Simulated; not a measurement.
# YZr31O63 defect cell: relaxing the atoms and nudged elastic band, part 2 of 3

The task, for YZr31O63 defect cell: 3 runs in a chain (relaxing the atoms and nudged elastic band).

DFT PBE, scalar-relativistic, plane waves, PAW.

### 3 Relaxing the atoms

Against the reference cell of the series, atoms are rattled by 0.05 Å; 1 atom is removed; 1 atom is set at new places.

Edit input.yaml of step 2 so:

```diff
@@ -83,3 +83,3 @@
     - { symbol: O, position: [0.3781113441, 0.8736643963, 0.3771158038] }
-    - { symbol: O, position: [0.6386764512, 0.1262256572, 0.3764567234] }
+    - { symbol: O, position: [0.625, 0.125, 0.125] }
     - { symbol: O, position: [0.3728599644, 0.6256493047, 0.6187292743] }
```

The run is started by

```sh
$ dft run input.yaml --threads 8 --pin off --max-ram 20480MiB --backend cpu --events-out ev --progress --plain --runs-dir out
```

The program printed:

```text
Warning: RAYON_NUM_THREADS=8 ignored (pool sized by the plan → 8); use --threads N
Engine: dft, x86_64-unknown-linux-gnu
Pseudopotentials: kind: paw
Pseudopotential: Zr, paw, valence charge 12, recommended cutoff 420 eV (normal), Zr.paw
Pseudopotential: Y, paw, valence charge 11, recommended cutoff 420 eV (normal), Y.paw
Pseudopotential: O, paw, valence charge 6, recommended cutoff 420 eV (normal), O.paw
Functional definition: PBE
  parameter kappa = 0.804
  parameter beta = 0.06672455060314922
  exchange = pbe_x(kappa = kappa, mu = beta*pi^2/3)
  correlation = pbe_c(beta = beta)
Crystal: 95 atoms, lattice volume = 1086.374 Å³
Basis set: ecut = 420 eV, 21247 PW (Γ), exchange–correlation on 144×144×144 points (8 copies of the dense FFT grid, shifted against one another)
Bands: 475, of which v1, the nominal top of the filled ones, is band 380 counted from 1 (379 counted from 0)
Symmetry: 1 space group operations
Space group: P1 (ITA 1), of the structure as read, at distance tolerance 1.0e-4 Å
k-points: 1
Non-local potential: Zr, projectors of the file, l = 0: 3, l = 1: 2, l = 2: 2, l = 3: 2
Non-local potential: Y, projectors of the file, l = 0: 3, l = 1: 2, l = 2: 2, l = 3: 1
Non-local potential: O, projectors of the file, l = 0: 2, l = 1: 2, l = 2: 1
PAW form: soft (Blöchl's): semilocal exchange-correlation on the pseudo side does not see the compensation charge
PAW one-centre angular grid: Zr, 590 points (default); XC on 64 Gauss nodes
PAW one-centre angular grid: Y, 590 points (default); XC on 64 Gauss nodes
PAW one-centre angular grid: O, 110 points (default); XC on 64 Gauss nodes
Initial density: superposition of atomic densities (neutral atoms scaled as one to the charged cell's electrons: chi_scale 0, normalization atom), corrected by the library's trained network
Initial wavefunctions: pseudopotential atomic-orbital guess
Functional: x = pbe(κ = 0.804, μ = 0.2195149727645171), c = pbe(β = 0.06672455060314922)
SCF iter   1: F=—  HF=-169462.868558 eV  |F-HF|=—  |Δ(HF+E_count)|=         —  Δρ=1.09e-2  dr2=4.39e0  ethr=1.77e-3  ⟨swp⟩=6.0  Hψ=1698  notcnv=0  defer=43
preconditioner: auto → Resta (q_TF=auto, 2.571 Å⁻¹)  ε∞=4.3  [insulator: Δε(μ)=1.476 eV  Ē_g=16.366 eV  σ=0.020 eV  W_gap=1.00  n_scr=304 (ndim 8)  ℏωp=29.7 eV  f_vac=0.025  D(μ)=0.00/eV (n_scr^D=0)  ε∞_Penn≈4.3]
SCF iter   2: F=—  HF=-169461.991801 eV  |F-HF|=—  |Δ(HF+E_count)|=   8.77e-1  Δρ=5.41e-3  dr2=7.56e-1  ethr=5.77e-4  ⟨swp⟩=3.0  Hψ=555  notcnv=0  defer=91
SCF iter   3: F=—  HF=-169461.826422 eV  |F-HF|=—  |Δ(HF+E_count)|=   1.65e-1  Δρ=3.16e-3  dr2=1.68e-1  ethr=9.95e-5  ⟨swp⟩=3.0  Hψ=740  notcnv=0  defer=91
SCF iter   4: F=—  HF=-169461.793491 eV  |F-HF|=—  |Δ(HF+E_count)|=   3.29e-2  Δρ=1.21e-3  dr2=2.11e-2  ethr=2.21e-5  ⟨swp⟩=3.0  Hψ=772  notcnv=0  defer=91
SCF iter   5: F=—  HF=-169461.793557 eV  |F-HF|=—  |Δ(HF+E_count)|=   6.63e-5  Δρ=1.08e-3  dr2=1.57e-2  ethr=2.78e-6  ⟨swp⟩=2.0  Hψ=736  notcnv=0  defer=91
SCF iter   6: F=—  HF=-169461.791579 eV  |F-HF|=—  |Δ(HF+E_count)|=   1.98e-3  Δρ=2.62e-4  dr2=7.83e-4  ethr=2.07e-6  ⟨swp⟩=2.0  Hψ=588  notcnv=0  defer=91
SCF iter   7: F=—  HF=-169461.792882 eV  |F-HF|=—  |Δ(HF+E_count)|=   1.30e-3  Δρ=1.61e-4  dr2=4.20e-4  ethr=1.03e-7  ⟨swp⟩=2.0  Hψ=855  notcnv=0  defer=91
SCF iter   8: F=—  HF=-169461.792837 eV  |F-HF|=—  |Δ(HF+E_count)|=   4.49e-5  Δρ=5.05e-5  dr2=6.44e-5  ethr=5.52e-8  ⟨swp⟩=2.0  Hψ=587  notcnv=0  defer=91
SCF iter   9: F=-169461.792831 eV  HF=-169461.792834 eV  |F-HF|=2.70e-6  |Δ(HF+E_count)|=   2.95e-6  Δρ=1.93e-5  dr2=6.80e-6  ethr=1.32e-9  ⟨swp⟩=13.0  Hψ=2481  notcnv=0
SCF 1 converged in 9 iterations: F = -169461.792831 eV  dr2 = 6.80e-6
relax step   1: F+E_penalty+E_count = -169461.79283144 eV  Δ(F+E_penalty+E_count) = +0.000e0 eV  max|allowed force component| = 4.186e0 eV/Å  Δτ_max = 0.0000 Å  (9 SCF iters, dr2 threshold 1.00e-5 eV, accepted)
[... 11 lines left out ...]
relax step   2: F+E_penalty+E_count = -169468.06855519 eV  Δ(F+E_penalty+E_count) = -6.276e0 eV  max|allowed force component| = 1.967e0 eV/Å  Δτ_max = 0.1949 Å  (6 SCF iters, dr2 threshold 1.00e-4 eV, accepted)
[... 19 lines left out ...]
relax step   4: F+E_penalty+E_count = -169471.99399214 eV  Δ(F+E_penalty+E_count) = -1.500e0 eV  max|allowed force component| = 6.190e-1 eV/Å  Δτ_max = 0.2000 Å  (7 SCF iters, dr2 threshold 1.31e-5 eV, accepted)
[... 19 lines left out ...]
relax step   6: F+E_penalty+E_count = -169473.82784623 eV  Δ(F+E_penalty+E_count) = -1.632e-1 eV  max|allowed force component| = 1.772e-1 eV/Å  Δτ_max = 0.1658 Å  (7 SCF iters, dr2 threshold 7.22e-6 eV, accepted)
[... 18 lines left out ...]
relax step   8: F+E_penalty+E_count = -169473.84344488 eV  Δ(F+E_penalty+E_count) = -4.470e-3 eV  max|allowed force component| = 3.663e-2 eV/Å  Δτ_max = 0.0562 Å  (6 SCF iters, dr2 threshold 4.42e-6 eV, accepted)
[... 20 lines left out ...]
relax step  10: F+E_penalty+E_count = -169473.84568908 eV  Δ(F+E_penalty+E_count) = -2.094e-3 eV  max|allowed force component| = 1.403e-2 eV/Å  Δτ_max = 0.0249 Å  (8 SCF iters, accepted)
SCF converged after 8 iterations
Free energy (F): -169473.845689 eV
Harris-Foulkes:  -169473.845689 eV  (|F-HF|=5.03e-9)
Internal energy: -169473.845689 eV  (E = F + TS)
E sigma→0 (E₀):  -169473.845689 eV
Fermi energy:    13.088257 eV
--- Per-component energies (eV) ---
  E_band       = -2397.879874
  E_kinetic    = 21778.242509
  E_local      = -37971.428853  (includes V_loc(G=0)·N_el)
  E_nonlocal   = 5410.636470
  E_hartree    = 12634.521124
  E_xc         = -9906.415301
  E_vxc        = -12145.387499  (∫ρ·V_xc dr)
  E_paw        = -104318.957978  (= ΣΔE_a)
  E_vpaw       = -4739.141034  (= ΣTr[D̂ρ^β])
  E_aug_tail   = 0.157370  (compensation charges beyond the density's cutoff)
  E_ewald      = -57100.601030
  E_smearing   = -0.000000  (= −TS)
  E_closure    = 0.000000  (closes the sum)
  E_deformation_potential = 20.950081  (in the stress; not in F)
  Σ components = -169473.845689   (vs F -169473.845689, Δ=0.00e0)
--- Forces (eV/Å), atoms counted from 1 ---
  atom   1  Zr     0.00151569    -0.00082448    -0.00494893
  atom   2  Zr    -0.00063446     0.00064081    -0.00607472
  atom   3  Y     -0.00435032     0.00222199     0.01016548
  atom   4  Zr    -0.00258137    -0.00350226     0.00394952
  atom   5  Zr     0.00331120    -0.00132566     0.00022291
  atom   6  Zr     0.00251665    -0.00230208    -0.00092974
  atom   7  Zr     0.00210263     0.00218537     0.00523675
  atom   8  Zr     0.00507294     0.00002842    -0.00158437
  atom   9  Zr     0.00696224    -0.00453349    -0.00570918
  atom  10  Zr    -0.00074939    -0.00452278    -0.00013952
  atom  11  Zr    -0.00183874    -0.00974854    -0.00008748
  atom  12  Zr     0.00927405    -0.00084034    -0.00150187
  atom  13  Zr    -0.00067434     0.00007349    -0.00281745
  atom  14  Zr     0.00216794    -0.00033825     0.00150572
  atom  15  Zr     0.00162213    -0.00349929     0.00258503
  atom  16  Zr    -0.00264033     0.00366005     0.00093939
  atom  17  Zr     0.00170049    -0.00133905     0.00035768
  atom  18  Zr    -0.00143877     0.00078343     0.00091183
  atom  19  Zr     0.00442373    -0.00528101    -0.00067235
  atom  20  Zr    -0.00441380     0.00211286     0.00517193
  atom  21  Zr    -0.00210678     0.00499415     0.00274454
  atom  22  Zr     0.00467825    -0.00141038    -0.00193837
  atom  23  Zr    -0.00234560     0.00167339    -0.00241748
  atom  24  Zr    -0.00076654     0.00187218     0.00653855
  atom  25  Zr    -0.00187190     0.00266518    -0.00125567
  atom  26  Zr    -0.01082542     0.00972137     0.00175345
  atom  27  Zr    -0.00015913     0.00229599     0.00197041
  atom  28  Zr    -0.00056900     0.00203232     0.00224491
  atom  29  Zr     0.00286437     0.00001163     0.00183345
  atom  30  Zr    -0.00330437     0.00483841     0.00112848
  atom  31  Zr    -0.00135232    -0.00303081     0.00145088
  atom  32  Zr     0.00095641    -0.00124901    -0.00309059
  atom  33  O      0.00249829    -0.00029491    -0.00051221
  atom  34  O     -0.00694762    -0.00854325    -0.00791829
  atom  35  O     -0.00216396    -0.00363145     0.00299054
  atom  36  O      0.00038476    -0.00203744    -0.00014016
  atom  37  O      0.00177706     0.00204826     0.00201275
  atom  38  O     -0.00038197     0.00154534     0.00253168
  atom  39  O      0.00065330     0.00090674     0.00204992
  atom  40  O     -0.00217910    -0.00222633     0.00247300
  atom  41  O     -0.00092967    -0.00514231    -0.00006208
  atom  42  O      0.00061360    -0.00054896    -0.00783676
  atom  43  O     -0.00295308    -0.00143194    -0.00043067
  atom  44  O     -0.00239264     0.00266668    -0.00063166
  atom  45  O     -0.00085099     0.00081438    -0.00072985
  atom  46  O     -0.00043929    -0.00116091    -0.00061287
  atom  47  O     -0.00100126    -0.00011112    -0.00050900
  atom  48  O     -0.00075574     0.00102677     0.00039672
  atom  49  O      0.00861054     0.00668140    -0.00766225
  atom  50  O      0.00333197     0.00067294    -0.00253152
  atom  51  O      0.00050356     0.00021080    -0.00055862
  atom  52  O     -0.00150213    -0.00406197    -0.00120948
  atom  53  O     -0.00090263     0.00097735     0.00233648
  atom  54  O      0.00222838     0.00363983     0.00082197
  atom  55  O     -0.00265424    -0.00251661     0.00035184
  atom  56  O     -0.00120273     0.00180796     0.00260169
  atom  57  O      0.00381643     0.00028161     0.00161221
  atom  58  O      0.00178283    -0.00142036    -0.00226672
  atom  59  O      0.00046686     0.00147046    -0.00172373
  atom  60  O     -0.00152617    -0.00058989     0.00005942
  atom  61  O     -0.00057906     0.00193892    -0.00106513
  atom  62  O     -0.00216279     0.00280080    -0.00072105
  atom  63  O     -0.00251385     0.00179245     0.00288387
  atom  64  O      0.00103841    -0.00023592     0.00244634
  atom  65  O      0.00162966    -0.00260996    -0.00076166
  atom  66  O      0.00215342    -0.00202536    -0.00052724
  atom  67  O      0.00017121    -0.00038356    -0.00205231
  atom  68  O      0.00096475     0.00065580    -0.00111205
  atom  69  O     -0.01371511     0.01197144    -0.01166493
  atom  70  O     -0.00013824    -0.00046796    -0.00131053
  atom  71  O      0.00239690     0.00104649    -0.00395881
  atom  72  O      0.00026217    -0.00286840     0.00100985
  atom  73  O      0.00251787    -0.00085361     0.00172054
  atom  74  O      0.00006995     0.00068533    -0.00035544
  atom  75  O     -0.00054871     0.00142163    -0.00099347
  atom  76  O     -0.00057329     0.00161472    -0.00185365
  atom  77  O      0.00209438    -0.00050664     0.00144050
  atom  78  O      0.01077895    -0.01133058     0.01403399
  atom  79  O      0.00148182    -0.00237044    -0.00057180
  atom  80  O     -0.00127933    -0.00011955    -0.00118301
  atom  81  O     -0.00003977     0.00206096    -0.00051177
  atom  82  O     -0.00001743    -0.00125488     0.00043737
  atom  83  O      0.00065291     0.00133042     0.00173490
  atom  84  O      0.00284537    -0.00179629    -0.00041557
  atom  85  O     -0.00143785     0.00012133     0.00234913
  atom  86  O     -0.00254356     0.00382119    -0.00242141
  atom  87  O     -0.00282571     0.00120815    -0.00151423
  atom  88  O      0.00035178     0.00470899    -0.00268335
  atom  89  O     -0.00049073    -0.00160450    -0.00487767
  atom  90  O     -0.00125429    -0.00054465     0.00005964
  atom  91  O      0.00047052    -0.00022483     0.00027246
  atom  92  O     -0.00303602     0.00117872    -0.00171668
  atom  93  O      0.00662163     0.00641941     0.00725826
  atom  94  O     -0.00432071    -0.00648983     0.00614750
  atom  95  O     -0.00351020     0.00188177    -0.00196869
  max |Σ_I F_I| component: 6.82e-5 eV/Å
--- Band table (eV) ---
[... 1 line left out ...]
--- Relaxed structure (10 steps of the walk, 10 accepted, 0 SCFs on fresh bases) ---
  F+E_penalty+E_count = -169473.84568908 eV   max|allowed force component| = 1.403e-2 eV/Å
  atoms:
    - { symbol: Zr, position: [0.5012442708616434, 0.000159600483005621, 0.00025322229378613745] }
    - { symbol: Zr, position: [0.7501801842228971, 0.24906344925947124, 0.00025665240340040115] }
    - { symbol: Y, position: [0.7563767997248215, -0.00602351190816926, 0.2445169346055193] }
    - { symbol: Zr, position: [-0.002494893369898404, 0.00450522062274818, -0.0028611618647693066] }
    - { symbol: Zr, position: [0.24921311167562576, 0.246830156344775, 3.432555656097658e-6] }
    - { symbol: Zr, position: [0.503509846818886, 0.5011260459362376, 1.9451667417100685e-5] }
    - { symbol: Zr, position: [0.7458287225622487, 0.7528150712500105, -0.002877057495154393] }
    - { symbol: Zr, position: [0.2493796852593262, -0.0018958792904404341, 0.24735190830635012] }
    - { symbol: Zr, position: [0.48392677291606084, 0.2663935707321085, 0.2409477098762083] }
    - { symbol: Zr, position: [0.7522017480736997, 0.5009165506391438, 0.24735502097165143] }
    - { symbol: Zr, position: [0.49149394958536047, -0.012502539660946839, 0.5094658275265002] }
    - { symbol: Zr, position: [0.7628851066431553, 0.25893282963355113, 0.5094613137865578] }
    - { symbol: Zr, position: [0.7498041967923443, 0.0005727388541096063, 0.7450570851507755] }
    - { symbol: Zr, position: [-0.002247814017840293, 0.5004491270107375, 0.0021684388542509564] }
    - { symbol: Zr, position: [0.24985957732906566, 0.7525939046635843, 0.002162705857757656] }
    - { symbol: Zr, position: [-0.00024321297362211755, 0.2500584704811793, 0.25037458898968007] }
    - { symbol: Zr, position: [0.2429328751409453, 0.5074202026626813, 0.2508577429286918] }
    - { symbol: Zr, position: [0.5002672652253575, 0.7506180004400574, 0.2503835035568452] }
    - { symbol: Zr, position: [-0.0030333523613677226, 0.000764599192941932, 0.5018714882763993] }
    - { symbol: Zr, position: [0.2527051592902388, 0.25070204909856014, 0.49736917703224115] }
    - { symbol: Zr, position: [0.49967494457161793, 0.4977072507826694, 0.49737994411199304] }
    - { symbol: Zr, position: [0.7495976376380609, 0.7533423780807373, 0.5018568275671689] }
    - { symbol: Zr, position: [0.2469131730798747, -0.0019032494537293292, 0.7507612663351331] }
    - { symbol: Zr, position: [0.4969016125050134, 0.25347052876464005, 0.750252712259904] }
    - { symbol: Zr, position: [0.7522939594476716, 0.5034420266809371, 0.7507818885671563] }
    - { symbol: Zr, position: [-0.0031485007352846247, 0.7534378789417304, 0.2459453553449114] }
    - { symbol: Zr, position: [-0.0011260017064997636, 0.5081015821144194, 0.49668657299847224] }
    - { symbol: Zr, position: [0.24228333750091427, 0.7515383148597441, 0.4966904484521241] }
    - { symbol: Zr, position: [0.00363920625001428, 0.2562594511336709, 0.7526674338225084] }
    - { symbol: Zr, position: [0.2488276006767299, 0.5015685151014957, 0.7541036071025661] }
    - { symbol: Zr, position: [0.4941198431709297, 0.7467956182751907, 0.7527263353295313] }
    - { symbol: Zr, position: [-0.0006357857808987902, 0.7510019613006227, 0.7552294911940461] }
    - { symbol: O, position: [0.8657212707444416, 0.3824149888098267, 0.10196690568821158] }
    - { symbol: O, position: [0.872681188282942, 0.12512079276108584, 0.3961307944343728] }
    - { symbol: O, position: [0.12385793487237039, 0.12446693269116942, 0.09848247759683443] }
    - { symbol: O, position: [0.3705036973897113, 0.37981706194001436, 0.10143438429831092] }
    - { symbol: O, position: [0.6259215256481112, 0.6264519359263484, 0.09849633759065565] }
    - { symbol: O, position: [0.8744247170396438, 0.8758781100310772, 0.10012582679228575] }
    - { symbol: O, position: [0.40760960778895383, 0.13263494030049813, 0.39661310637684566] }
    - { symbol: O, position: [0.6178526168474868, 0.3429345469729608, 0.39658544391905753] }
    - { symbol: O, position: [0.8640956521178833, 0.6187320650682514, 0.39868484371367613] }
    - { symbol: O, position: [0.6432974004195585, 0.10709862511899282, 0.5708124482057007] }
    - { symbol: O, position: [0.8897887448813789, 0.38111638795220637, 0.6072953556916453] }
    - { symbol: O, position: [0.8678271045188538, 0.12147472048843877, 0.8959414965437994] }
    - { symbol: O, position: [0.12460382985009506, 0.6257491935995146, 0.10074740113122396] }
    - { symbol: O, position: [0.3679031079877216, 0.8845769965508294, 0.10199063818758923] }
    - { symbol: O, position: [0.12608205151299612, 0.3821102054920387, 0.4053744747996899] }
    - { symbol: O, position: [0.36834744451537266, 0.6243844955734048, 0.4053762741574217] }
    - { symbol: O, position: [0.6252996509075993, 0.8777159615654614, 0.3961337504878206] }
    - { symbol: O, position: [0.13967536757890361, 0.11318591932576873, 0.5954343390829667] }
    - { symbol: O, position: [0.3933009424032082, 0.35709624505340937, 0.5958782239525112] }
    - { symbol: O, position: [0.6372671626699121, 0.6106560850323475, 0.5954302721212376] }
    - { symbol: O, position: [0.8668331954121391, 0.8835116523518898, 0.6026845700039895] }
    - { symbol: O, position: [0.3722982167576742, 0.125013384574941, 0.9000221257569108] }
    - { symbol: O, position: [0.6253231222742245, 0.377985924015004, 0.900044011450835] }
    - { symbol: O, position: [0.8724265838360507, 0.623565264680027, 0.8996523421264065] }
    - { symbol: O, position: [0.13173402889858069, 0.8863966367062269, 0.3987149651719837] }
    - { symbol: O, position: [0.13445721775582273, 0.6159492498270154, 0.6024426967824793] }
    - { symbol: O, position: [0.36925322565585283, 0.8606350737678988, 0.6073276481711215] }
    - { symbol: O, position: [0.124158599148101, 0.3773890693510295, 0.9024958545889883] }
    - { symbol: O, position: [0.3729339854105341, 0.6262070803278165, 0.9025229529718642] }
    - { symbol: O, position: [0.628769743000339, 0.8824163379993856, 0.8959277489584583] }
    - { symbol: O, position: [0.1267343003999891, 0.8778806950370119, 0.8996536510807429] }
    - { symbol: O, position: [0.8733539384250074, 0.374331471616518, 0.35444654894632116] }
    - { symbol: O, position: [0.1177990605085645, 0.632658608251102, 0.35262493017637137] }
    - { symbol: O, position: [0.14522096200586157, 0.3599038125327499, 0.6539556252161094] }
    - { symbol: O, position: [0.367530681302977, 0.38291157288832045, 0.3501419227292384] }
    - { symbol: O, position: [0.6135361537856503, 0.6137397965876342, 0.3475462640400018] }
    - { symbol: O, position: [0.8843300695546799, 0.8661446598580417, 0.3609693194120259] }
    - { symbol: O, position: [0.13672888785208762, 0.13692177825186358, 0.34751780273478217] }
    - { symbol: O, position: [0.6419928912441092, 0.3616123921501104, 0.6534365836191466] }
    - { symbol: O, position: [0.880301582273639, 0.6309242187260174, 0.6484682578364293] }
    - { symbol: O, position: [0.11940932903768942, 0.8701029960869652, 0.6484634284328807] }
    - { symbol: O, position: [0.8755780643751456, 0.37284664587197924, 0.8540908542798932] }
    - { symbol: O, position: [0.12413095366917833, 0.6261724066610642, 0.8522274061107133] }
    - { symbol: O, position: [0.1185130488961804, 0.37911931626595474, 0.15297962086121192] }
    - { symbol: O, position: [0.3760732243710809, 0.8770889737385843, 0.35446274516775167] }
    - { symbol: O, position: [0.6188037003963326, 0.13153905570681626, 0.11453283417507697] }
    - { symbol: O, position: [0.3905135380917701, 0.6051729519264678, 0.6539787722323027] }
    - { symbol: O, position: [0.6206046963716028, 0.8656658235062469, 0.6493564408293999] }
    - { symbol: O, position: [0.8847077286696197, 0.12973910317204115, 0.6493690570099108] }
    - { symbol: O, position: [0.37569851345356653, 0.37468511093536017, 0.850896631113714] }
    - { symbol: O, position: [0.6252078056853291, 0.6276200555192653, 0.8495338612474919] }
    - { symbol: O, position: [0.8752837091261071, 0.8749961147972644, 0.8500412486763332] }
    - { symbol: O, position: [0.12265644484818673, 0.12509040099339555, 0.8495346976548225] }
    - { symbol: O, position: [0.6170510187343263, 0.38432551680750116, 0.1486754012613403] }
    - { symbol: O, position: [0.8742166993507655, 0.6277047764942406, 0.14946593313753767] }
    - { symbol: O, position: [0.12257540042441918, 0.8761449545805251, 0.14948164650647636] }
    - { symbol: O, position: [0.38871348311145726, 0.10840925823808108, 0.6534136187986159] }
    - { symbol: O, position: [0.3774564508245616, 0.874805485728763, 0.8541110797404657] }
    - { symbol: O, position: [0.6233425778877163, 0.12691386861465406, 0.8458953067197851] }
    - { symbol: O, position: [0.37129362436766594, 0.6317829671577204, 0.15298301114743168] }
    - { symbol: O, position: [0.6149860219074936, 0.870031794419695, 0.13945996146301243] }
    - { symbol: O, position: [0.8803176590475786, 0.13534292326275937, 0.1394734108935066] }
    - { symbol: O, position: [0.36601483735611073, 0.13326966993293685, 0.14866765932898604] }
```

It took 94 s on 8 threads of Intel Xeon Platinum 8488C (Sapphire Rapids), shared host; peak memory 1.9 GiB.

Step by step:

```csv
step,E - E(step 1) (eV/cell),largest force component (eV/Å)
1,0.0000,4.1861
2,-6.2757,1.9674
3,-8.7011,0.4571
4,-10.2012,0.6190
5,-11.8718,0.2294
6,-12.0350,0.1772
7,-12.0461,0.1085
8,-12.0506,0.0366
9,-12.0508,0.0490
10,-12.0529,0.0140
```

Step 1 is the start.

(Part 2 of 3 ends here.)
